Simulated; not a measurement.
**NiSe2 (fluorite type): testing the settings of optics runs**

Which of these optics inputs for NiSe2 (fluorite type) end well? Each is run as it stands.

Program: an electronic-structure code. Level of theory: plane waves, PAW; the settings change from run to run, as each input shows. These are calculated values, not measurements.

1 further run of the same task is left out (it didn't finish). Runs told in other sessions of the task aren't counted.

## Step 1: The starting structure

The structure is cubic, space group Fm-3m (No. 225). Conventional cell: a = 6.006 Å, b = 6.006 Å, c = 6.006 Å, α = 90.00°, β = 90.00°, γ = 90.00°. Ni (site symmetry m-3m) has 8 Se at 2.60 Å in its first shell of neighbours. Around Se (site symmetry -43m) lie 4 Ni at 2.60 Å.

Structure file:

```
Ni Se
1.0
     0.00000    3.00283    3.00283
     3.00283    0.00000    3.00283
     3.00283    3.00283    0.00000
Ni Se
1 2
Cartesian
  0.0000 0.0000 0.0000
  1.5014 1.5014 1.5014
  4.5042 4.5042 4.5042
```

The cell was relaxed beforehand with r2SCAN; those runs aren't shown. No spin polarisation is used; should the compound be magnetic, its bands and low-energy spectrum would differ.

For scale, an earlier run with the standard settings (PBE, 6×6×6, gaussian width 0.1 eV, scissors 0 eV) gave tallest peak of ε₂: 172.9 at 0.15 eV.

## Step 2: Run 1

Input file input.yaml:

```yaml
crystal:
  lattice:
    - [0.0, 3.0028279541, 3.0028279541]
    - [3.0028279541, 0.0, 3.0028279541]
    - [3.0028279541, 3.0028279541, 0.0]
  atoms:
    - { symbol: Ni, position: [0.0, 0.0, 0.0] }
    - { symbol: Se, position: [0.25, 0.25, 0.25] }
    - { symbol: Se, position: [0.75, 0.75, 0.75] }
kpoints:
  mp_grid: { grid: [6, 6, 6] }
hamiltonian:
  xc: pbe
scf:
  occupations: { method: fermi_dirac, width: 0.02 }
output:
  optics:
    e_range: [2, 10]
    de: 0.2
    sigma: 0.15
    scissors: 0
    scheme: fermi_dirac
    drude_damping: 0.1
    bands: { spectra_wanted_up_to: 10 }
    kdotp_interpolation: "off"
```

Run with:

```
> dft run input.yaml --threads 4 --pin off --max-ram 3686MiB --backend cpu --events-out ev --progress --plain --runs-dir out
```

Output:

```text
Warning: RAYON_NUM_THREADS=4 ignored (pool sized by the plan → 4); use --threads N
Engine: dft, aarch64-unknown-linux-gnu
Pseudopotentials: kind: paw
Pseudopotential: Ni, paw, valence charge 18, recommended cutoff 420 eV (normal), Ni.paw
Pseudopotential: Se, paw, valence charge 16, recommended cutoff 420 eV (normal), Se.paw
Functional definition: PBE
  parameter kappa = 0.804
  parameter beta = 0.06672455060314922
  exchange = pbe_x(kappa = kappa, mu = beta*pi^2/3)
  correlation = pbe_c(beta = beta)
Crystal: 3 atoms, lattice volume = 54.153 Å³
Basis set: ecut = 420 eV, 1067 PW (Γ)
Bands: 30, of which v1, the nominal top of the filled ones, is band 25 counted from 1 (24 counted from 0)
Symmetry: 48 space group operations
Space group: Fm-3m (ITA 225), of the structure as read, at distance tolerance 3.8e-5 Å
k-points: 16 of 216
Non-local potential: Ni, projectors of the file, l = 0: 3, l = 1: 2, l = 2: 3, l = 3: 1
Non-local potential: Se, projectors of the file, l = 0: 2, l = 1: 2, l = 2: 3, l = 3: 1
PAW form: soft (Blöchl's): semilocal exchange-correlation on the pseudo side does not see the compensation charge
PAW one-centre angular grid: Ni, 590 points (default); XC on 64 Gauss nodes
PAW one-centre angular grid: Se, 590 points (default); XC on 64 Gauss nodes
Initial density: superposition of atomic densities (neutral atoms: chi_scale 0, normalization atom), corrected by the library's trained network
Initial wavefunctions: pseudopotential atomic-orbital guess
Functional: x = pbe(κ = 0.804, μ = 0.2195149727645171), c = pbe(β = 0.06672455060314922)
SCF iter   1: F=—  HF=-16777.687175 eV  |F-HF|=—  |Δ(HF+E_count)|=         —  Δρ=6.65e-3  dr2=2.77e-2  ethr=1.77e-3  ⟨swp⟩=5.3  Hψ=1745  notcnv=0
preconditioner: auto → LDOS  [metal: Δε(μ)=0.044 eV  Ē_g=8.907 eV  σ=0.020 eV  W_gap=0.49  n_scr=14 (ndim 8)  ℏωp=23.7 eV  f_vac=0.058  D(μ)=5.36/eV (n_scr^D=64)  β→1.0]
SCF iter   2: F=—  HF=-16777.685502 eV  |F-HF|=—  |Δ(HF+E_count)|=   1.67e-3  Δρ=4.28e-3  dr2=8.15e-3  ethr=5.54e-5  ⟨swp⟩=2.0  Hψ=675  notcnv=0  defer=9
SCF iter   3: F=—  HF=-16777.685454 eV  |F-HF|=—  |Δ(HF+E_count)|=   4.78e-5  Δρ=1.89e-3  dr2=8.52e-4  ethr=1.63e-5  ⟨swp⟩=2.0  Hψ=625  notcnv=0  defer=9
SCF iter   4: F=—  HF=-16777.685256 eV  |F-HF|=—  |Δ(HF+E_count)|=   1.98e-4  Δρ=1.36e-3  dr2=7.85e-4  ethr=1.70e-6  ⟨swp⟩=2.0  Hψ=935  notcnv=0  defer=9
SCF iter   5: F=—  HF=-16777.685244 eV  |F-HF|=—  |Δ(HF+E_count)|=   1.18e-5  Δρ=1.14e-3  dr2=5.50e-4  ethr=1.57e-6  ⟨swp⟩=1.0  Hψ=471  notcnv=0  defer=9
SCF iter   6: F=—  HF=-16777.685207 eV  |F-HF|=—  |Δ(HF+E_count)|=   3.71e-5  Δρ=2.58e-4  dr2=2.72e-5  ethr=1.10e-6  ⟨swp⟩=1.1  Hψ=473  notcnv=0  defer=9
SCF iter   7: F=—  HF=-16777.685202 eV  |F-HF|=—  |Δ(HF+E_count)|=   5.29e-6  Δρ=3.98e-5  dr2=7.13e-7  ethr=5.43e-8  ⟨swp⟩=1.7  Hψ=490  notcnv=0  defer=9
SCF iter   8: F=—  HF=-16777.685201 eV  |F-HF|=—  |Δ(HF+E_count)|=   1.23e-6  Δρ=4.28e-6  dr2=6.26e-9  ethr=1.43e-9  ⟨swp⟩=1.9  Hψ=543  notcnv=0  defer=9
SCF iter   9: F=—  HF=-16777.685201 eV  |F-HF|=—  |Δ(HF+E_count)|=   7.69e-9  Δρ=2.53e-6  dr2=2.91e-9  ethr=1.25e-11  ⟨swp⟩=2.2  Hψ=839  notcnv=0  defer=9
SCF iter  10: F=—  HF=-16777.685201 eV  |F-HF|=—  |Δ(HF+E_count)|=  8.95e-10  Δρ=4.90e-7  dr2=1.08e-10  ethr=5.82e-12  ⟨swp⟩=2.1  Hψ=599  notcnv=0  defer=9
SCF iter  11: F=-16777.685201 eV  HF=-16777.685201 eV  |F-HF|=3.64e-12  |Δ(HF+E_count)|=  4.37e-11  Δρ=3.81e-8  dr2=4.79e-13  ethr=1.00e-12  ⟨swp⟩=3.6  Hψ=1509  notcnv=0
SCF 1 converged in 11 iterations: F = -16777.685201 eV  dr2 = 4.79e-13
NSCF: frozen V_eff on 16 k-points
SCF converged after 11 iterations
Free energy (F): -16777.685201 eV
Harris-Foulkes:  -16777.685201 eV  (|F-HF|=3.64e-12)
Internal energy: -16777.677593 eV  (E = F + TS)
E sigma→0 (E₀):  -16777.681397 eV
Entropy (-TS):   -0.007608 eV (-2.536 meV/atom)
Fermi energy:    12.418230 eV
--- Per-component energies (eV) ---
  E_band       = -1055.686554
  E_kinetic    = 517.800477
  E_local      = -8631.311515  (includes V_loc(G=0)·N_el)
  E_nonlocal   = -545.254882
  E_hartree    = 4004.464153
  E_xc         = -291.840126
  E_vxc        = -303.897259  (∫ρ·V_xc dr)
  E_paw        = -5460.036302  (= ΣΔE_a)
  E_vpaw       = -101.950967  (= ΣTr[D̂ρ^β])
  E_aug_tail   = -0.000713  (compensation charges beyond the density's cutoff)
  E_ewald      = -6371.498685
  E_smearing   = -0.007608  (= −TS)
  E_closure    = -0.000000  (closes the sum)
  Σ components = -16777.685201   (vs F -16777.685201, Δ=0.00e0)
--- Band table (eV; the first three rows and the last of 16) ---
  k-point 0: bands = ["-90.9527", "-51.3709", "-51.3709", "-51.3709", "-36.3791", "-36.3791", "-36.3735", "-36.3735", "-36.3735", "-36.3675", "-36.3675", "-36.3675", "-36.3602", "-36.3602", "-3.6943", "1.1316", "7.1997", "7.1997", "7.1997", "10.3323", "10.3323", "11.9238", "11.9238", "11.9238", "12.2188", "12.2188", "12.2188", "15.9130", "15.9130", "15.9130"]
  k-point 1: bands = ["-90.9527", "-51.3709", "-51.3709", "-51.3709", "-36.3778", "-36.3778", "-36.3731", "-36.3730", "-36.3730", "-36.3679", "-36.3679", "-36.3679", "-36.3615", "-36.3615", "-3.4422", "0.6588", "7.3314", "7.3314", "7.6476", "10.0929", "10.0929", "10.4468", "11.3309", "11.3309", "12.1170", "12.3715", "12.3715", "16.2059", "16.6254", "16.6254"]
  k-point 2: bands = ["-90.9527", "-51.3710", "-51.3709", "-51.3709", "-36.3743", "-36.3743", "-36.3721", "-36.3719", "-36.3719", "-36.3690", "-36.3690", "-36.3690", "-36.3649", "-36.3649", "-2.7225", "-0.4188", "7.7016", "7.7016", "8.2654", "9.2276", "9.4857", "9.4857", "10.6522", "10.6522", "11.3867", "12.3968", "12.3968", "17.1990", "18.3995", "18.3995"]
  k-point 15: bands = ["-90.9527", "-51.3710", "-51.3710", "-51.3710", "-36.3766", "-36.3735", "-36.3731", "-36.3713", "-36.3704", "-36.3704", "-36.3696", "-36.3680", "-36.3658", "-36.3626", "-1.6817", "-0.9793", "4.9625", "6.0435", "7.7491", "9.4256", "9.8388", "10.4799", "10.6496", "11.1086", "12.3239", "13.8810", "14.6156", "15.3576", "18.6708", "20.6650"]
```

Wall time 4.7 s (4 threads of Arm Neoverse V1, shared host); peak memory 0.38 GiB.

From the head of optics.tsv:

```
# drude_damping_ev = 1e-1
# drude_plasma_energy_squared_ev2(xx yy zz xy xz yz) = 67.944261 67.944261 67.944261 -0.000000 -0.000000 -0.000000
# drude_plasma_energy_ev(xx yy zz) = 8.242831 8.242831 8.242831
# f_sum_n_eff(xx yy zz) = 17.920592 17.920592 17.920592 of n_electrons = 50.000000
# n_bands = 43
# n_bands_set_by = photon_energy
# valid_up_to_ev = 18.988401
```

The dielectric function from optics.tsv (isotropic), one row in 2 (narrow peaks fall between the rows):

```csv
E (eV),ε₂ xx,ε₁ xx
2.00,20.96,-9.59
2.40,25.61,-7.23
2.80,24.42,-10.36
3.20,17.25,-16.99
3.60,8.31,-13.20
4.00,6.34,-8.10
4.40,6.27,-6.48
4.80,5.27,-5.13
5.20,4.94,-4.55
5.60,3.60,-3.26
6.00,3.85,-1.71
6.40,4.64,-1.95
6.80,2.90,-1.93
7.20,2.99,0.46
7.60,5.51,0.97
8.00,6.55,-0.99
8.40,4.68,-2.87
8.80,3.49,-1.05
9.20,5.55,-1.17
9.60,3.85,-3.31
10.00,2.84,-1.82
```

Tallest peaks of ε₂: 25.6 at 2.40 eV, 24.4 at 2.80 eV, 6.5 at 8.00 eV. The bands are partly filled, so the low end hangs on the mesh and the damping.

## Step 3: Run 2

Input file input.yaml:

```yaml
crystal:
  lattice:
    - [0.0, 3.0028279541, 3.0028279541]
    - [3.0028279541, 0.0, 3.0028279541]
    - [3.0028279541, 3.0028279541, 0.0]
  atoms:
    - { symbol: Ni, position: [0.0, 0.0, 0.0] }
    - { symbol: Se, position: [0.25, 0.25, 0.25] }
    - { symbol: Se, position: [0.75, 0.75, 0.75] }
kpoints:
  mp_grid: { grid: [4, 4, 4] }
hamiltonian:
  xc: lda
scf:
  occupations: { method: fermi_dirac, width: 0.02 }
output:
  optics:
    e_range: [0, 30]
    de: 0.1
    sigma: 0.05
    scissors: 0
    scheme: gaussian
    drude_damping: 0.2
    bands: { spectra_wanted_up_to: 30 }
```

Run with:

```
> dft run input.yaml --threads 4 --pin off --max-ram 3686MiB --backend cpu --events-out ev --progress --plain --runs-dir out
```

Output:

```text
Warning: RAYON_NUM_THREADS=4 ignored (pool sized by the plan → 4); use --threads N
[... 4 set-up lines as earlier in the session ...]
Functional definition: SPW92
  exchange = slater_x
  correlation = pw_c
Crystal: 3 atoms, lattice volume = 54.153 Å³
Basis set: ecut = 420 eV, 1067 PW (Γ)
Bands: 30, of which v1, the nominal top of the filled ones, is band 25 counted from 1 (24 counted from 0)
[... 2 set-up lines as earlier in the session ...]
k-points: 8 of 64
[... 3 set-up lines as earlier in the session ...]
PAW frozen core: Ni, regenerated for the run's functional, and the local potential with it (the file was generated under x = pbe(κ = 0.804, μ = 0.2195149727645171), c = pbe(β = 0.06672455060314922))
PAW frozen core: Se, regenerated for the run's functional, and the local potential with it (the file was generated under x = pbe(κ = 0.804, μ = 0.2195149727645171), c = pbe(β = 0.06672455060314922))
[... 4 set-up lines as earlier in the session ...]
Functional: x = slater, c = lda
SCF iter   1: F=—  HF=-16539.736383 eV  |F-HF|=—  |Δ(HF+E_count)|=         —  Δρ=2.54e-2  dr2=2.07e-1  ethr=1.77e-3  ⟨swp⟩=5.2  Hψ=874  notcnv=0
preconditioner: auto → LDOS  [insulator: Δε(μ)=0.090 eV  Ē_g=8.851 eV  σ=0.020 eV  W_gap=0.65  n_scr=14 (ndim 8)  ℏωp=23.7 eV  f_vac=0.058  D(μ)=8.89/eV (n_scr^D=168)  ε∞_Penn≈8.2  β→1.0]
SCF iter   2: F=—  HF=-16539.726860 eV  |F-HF|=—  |Δ(HF+E_count)|=   9.52e-3  Δρ=5.87e-3  dr2=3.60e-2  ethr=4.15e-4  ⟨swp⟩=2.0  Hψ=381  notcnv=0  defer=5
SCF iter   3: F=—  HF=-16539.737625 eV  |F-HF|=—  |Δ(HF+E_count)|=   1.08e-2  Δρ=2.49e-2  dr2=2.44e-1  ethr=7.21e-5  ⟨swp⟩=2.5  Hψ=481  notcnv=0  defer=5  recentre
SCF iter   4: F=—  HF=-16539.728706 eV  |F-HF|=—  |Δ(HF+E_count)|=   8.92e-3  Δρ=1.90e-2  dr2=1.58e-1  ethr=7.21e-5  ⟨swp⟩=2.0  Hψ=294  notcnv=0  defer=5
SCF iter   5: F=—  HF=-16539.725178 eV  |F-HF|=—  |Δ(HF+E_count)|=   3.53e-3  Δρ=1.58e-2  dr2=1.11e-1  ethr=7.21e-5  ⟨swp⟩=1.8  Hψ=254  notcnv=0  defer=5
SCF iter   6: F=—  HF=-16539.718213 eV  |F-HF|=—  |Δ(HF+E_count)|=   6.97e-3  Δρ=3.51e-3  dr2=6.50e-3  ethr=7.21e-5  ⟨swp⟩=2.0  Hψ=299  notcnv=0  defer=5
SCF iter   7: F=—  HF=-16539.718618 eV  |F-HF|=—  |Δ(HF+E_count)|=   4.06e-4  Δρ=2.55e-3  dr2=2.85e-3  ethr=1.30e-5  ⟨swp⟩=2.0  Hψ=286  notcnv=0  defer=5
SCF iter   8: F=—  HF=-16539.718506 eV  |F-HF|=—  |Δ(HF+E_count)|=   1.12e-4  Δρ=5.38e-4  dr2=1.26e-4  ethr=5.71e-6  ⟨swp⟩=1.5  Hψ=242  notcnv=0  defer=5
SCF iter   9: F=—  HF=-16539.718517 eV  |F-HF|=—  |Δ(HF+E_count)|=   1.08e-5  Δρ=2.65e-4  dr2=3.20e-5  ethr=2.53e-7  ⟨swp⟩=1.6  Hψ=242  notcnv=0  defer=5
SCF iter  10: F=—  HF=-16539.718517 eV  |F-HF|=—  |Δ(HF+E_count)|=   4.95e-7  Δρ=7.51e-5  dr2=2.62e-6  ethr=6.41e-8  ⟨swp⟩=1.0  Hψ=235  notcnv=0  defer=5
SCF iter  11: F=—  HF=-16539.718510 eV  |F-HF|=—  |Δ(HF+E_count)|=   7.28e-6  Δρ=1.49e-5  dr2=1.07e-7  ethr=5.25e-9  ⟨swp⟩=1.0  Hψ=235  notcnv=0  defer=5
SCF iter  12: F=—  HF=-16539.718510 eV  |F-HF|=—  |Δ(HF+E_count)|=  4.37e-11  Δρ=5.16e-6  dr2=1.03e-8  ethr=2.15e-10  ⟨swp⟩=2.5  Hψ=391  notcnv=0  defer=5
SCF iter  13: F=—  HF=-16539.718510 eV  |F-HF|=—  |Δ(HF+E_count)|=  5.78e-10  Δρ=8.93e-7  dr2=3.72e-10  ethr=2.06e-11  ⟨swp⟩=2.0  Hψ=259  notcnv=0  defer=5
SCF iter  14: F=—  HF=-16539.718510 eV  |F-HF|=—  |Δ(HF+E_count)|=  3.64e-11  Δρ=3.70e-7  dr2=6.79e-11  ethr=1.00e-12  ⟨swp⟩=1.2  Hψ=237  notcnv=0  defer=5
SCF iter  15: F=-16539.718510 eV  HF=-16539.718510 eV  |F-HF|=3.64e-12  |Δ(HF+E_count)|=  3.64e-12  Δρ=6.89e-8  dr2=1.91e-12  ethr=1.00e-12  ⟨swp⟩=3.5  Hψ=706  notcnv=0
SCF 1 converged in 15 iterations: F = -16539.718510 eV  dr2 = 1.91e-12
NSCF: frozen V_eff on 8 k-points
Optics k sum: 0 of 8 k-points
[...]
output.optics: what the bands over the 71 summed would add to eps1, eps2 and the energy-loss function is held between a lower and an upper bound (6 Lanczos steps). eps1, eps2 and their loss function (loss_summed_bands) are given on every row as the summed bands alone make them. Along an axis, on a row where the two bounds hold the loss function to about 1 % of the greater of itself and 0.5 % of |1/eps|, its cell (loss_completed) is given, with the completed eps1 and eps2 that it is formed of (a cell that is left empty reads nan in the table and null in the record). The two bounds hold it so along every axis on all 300 rows up to 30.000 eV. The run works to bound the rows up to 30.000 eV and no higher ones: a peak of the loss function over that energy may be left empty with no warning. To have the run work for it, set output.optics.bands.spectra_wanted_up_to to a higher energy. perfect_screening_sum, loss_f_sum_n_eff and, beside carriers, perfect_screening_limit are those of loss_summed_bands: over the bounded function the two sums would run over rows that are not all bounded, and lack what the bands left out lay past the top of the energy grid. Bounded is said of the bands left out alone, which are those that the basis at basis.ecutwfc holds: it says nothing of that cutoff, of the k-point mesh, of what the sum inside its cells errs by (eps2_relative_error), of the factors of all_electron_strengths, nor of how far the SCF is converged. The bands left out are taken at the k-points, and what their mean over the points' cells stands off that by is in neither bound: the run's estimate of it, which the test of a row counts in, is 0.11 % of |eps| at the most among the values given; where the mean stood off by over 0.5 % the points' spread read 0.1 to 3 times that
SCF converged after 15 iterations
Free energy (F): -16539.718510 eV
Harris-Foulkes:  -16539.718510 eV  (|F-HF|=3.64e-12)
Internal energy: -16539.701454 eV  (E = F + TS)
E sigma→0 (E₀):  -16539.709982 eV
Entropy (-TS):   -0.017056 eV (-5.685 meV/atom)
Fermi energy:    11.956683 eV
--- Per-component energies (eV) ---
  E_band       = -1072.807927
  E_kinetic    = 519.524502
  E_local      = -8650.111284  (includes V_loc(G=0)·N_el)
  E_nonlocal   = -530.401080
  E_hartree    = 4002.045108
  E_xc         = -290.597101
  E_vxc        = -304.840088  (∫ρ·V_xc dr)
  E_paw        = -5223.530963  (= ΣΔE_a)
  E_vpaw       = -111.069492  (= ΣTr[D̂ρ^β])
  E_aug_tail   = -0.000795  (compensation charges beyond the density's cutoff)
  E_ewald      = -6371.498685
  E_core_change = 4.868845  (= ΣΔE_core)
  E_smearing   = -0.017056  (= −TS)
  E_closure    = -0.000000  (closes the sum)
  Σ components = -16539.718510   (vs F -16539.718510, Δ=0.00e0)
--- Band table (eV; the first three rows and the last of 8) ---
  k-point 0: bands = ["-90.6466", "-51.4871", "-51.4871", "-51.4871", "-36.7956", "-36.7956", "-36.7895", "-36.7895", "-36.7895", "-36.7835", "-36.7835", "-36.7835", "-36.7768", "-36.7768", "-4.0336", "0.7524", "6.8416", "6.8416", "6.8416", "9.8669", "9.8669", "11.5945", "11.5945", "11.5945", "11.7507", "11.7507", "11.7507", "15.5514", "15.5514", "15.5514"]
  k-point 1: bands = ["-90.6466", "-51.4872", "-51.4872", "-51.4872", "-36.7929", "-36.7929", "-36.7887", "-36.7886", "-36.7886", "-36.7844", "-36.7844", "-36.7843", "-36.7796", "-36.7796", "-3.4762", "-0.2027", "7.1317", "7.1317", "7.6887", "9.2544", "9.4203", "9.4203", "10.5237", "10.5237", "11.2850", "11.9626", "11.9626", "16.1824", "17.0519", "17.0519"]
  k-point 2: bands = ["-90.6466", "-51.4873", "-51.4872", "-51.4872", "-36.7867", "-36.7864", "-36.7864", "-36.7864", "-36.7864", "-36.7864", "-36.7862", "-36.7862", "-36.7862", "-36.7862", "-2.0654", "-1.9225", "7.6613", "7.6613", "7.7144", "8.6952", "8.6952", "8.9317", "9.9323", "9.9323", "10.5306", "11.9559", "11.9559", "18.0541", "19.3243", "19.7501"]
  k-point 7: bands = ["-90.6466", "-51.4873", "-51.4873", "-51.4872", "-36.7914", "-36.7914", "-36.7883", "-36.7881", "-36.7864", "-36.7864", "-36.7849", "-36.7847", "-36.7810", "-36.7810", "-1.7062", "-1.7062", "4.8454", "5.4134", "8.3367", "8.3367", "9.3540", "10.0228", "10.2493", "10.9979", "10.9979", "13.4870", "14.2992", "15.8754", "16.9379", "20.8181"]
```

Wall time 16 s (4 threads of Arm Neoverse V1, shared host); peak memory 0.89 GiB.

optics.tsv begins:

```
# eps2_relative_error = 0.0056
# drude_weight_relative_error = 0.0492
# drude_damping_ev = 2e-1
# drude_plasma_energy_squared_ev2(xx yy zz xy xz yz) = 32.056130 32.056130 32.056130 0.000000 0.000000 -0.000000
# drude_plasma_energy_ev(xx yy zz) = 5.661813 5.661813 5.661813
# f_sum_n_eff(xx yy zz) = 20.429520 20.429520 20.429520 of n_electrons = 50.000000
# n_bands = 71
# n_bands_set_by = photon_energy
# valid_up_to_ev = 38.566042
```

The dielectric function from optics.tsv (isotropic), one row in 19 (narrow peaks fall between the rows):

```csv
E (eV),ε₂ xx,ε₁ xx
0.10,1470.00,-483.65
2.00,18.77,-0.47
3.90,5.37,-6.48
5.80,3.99,-1.80
7.70,6.97,-0.06
9.60,3.48,-1.35
11.50,2.03,-1.62
13.40,1.33,-0.80
15.30,1.13,-0.74
17.20,0.63,-0.41
19.10,0.37,-0.18
21.00,0.29,0.07
22.90,0.25,0.26
24.80,0.23,0.36
26.70,0.19,0.43
28.60,0.17,0.52
```

[end of part 1 of 2]
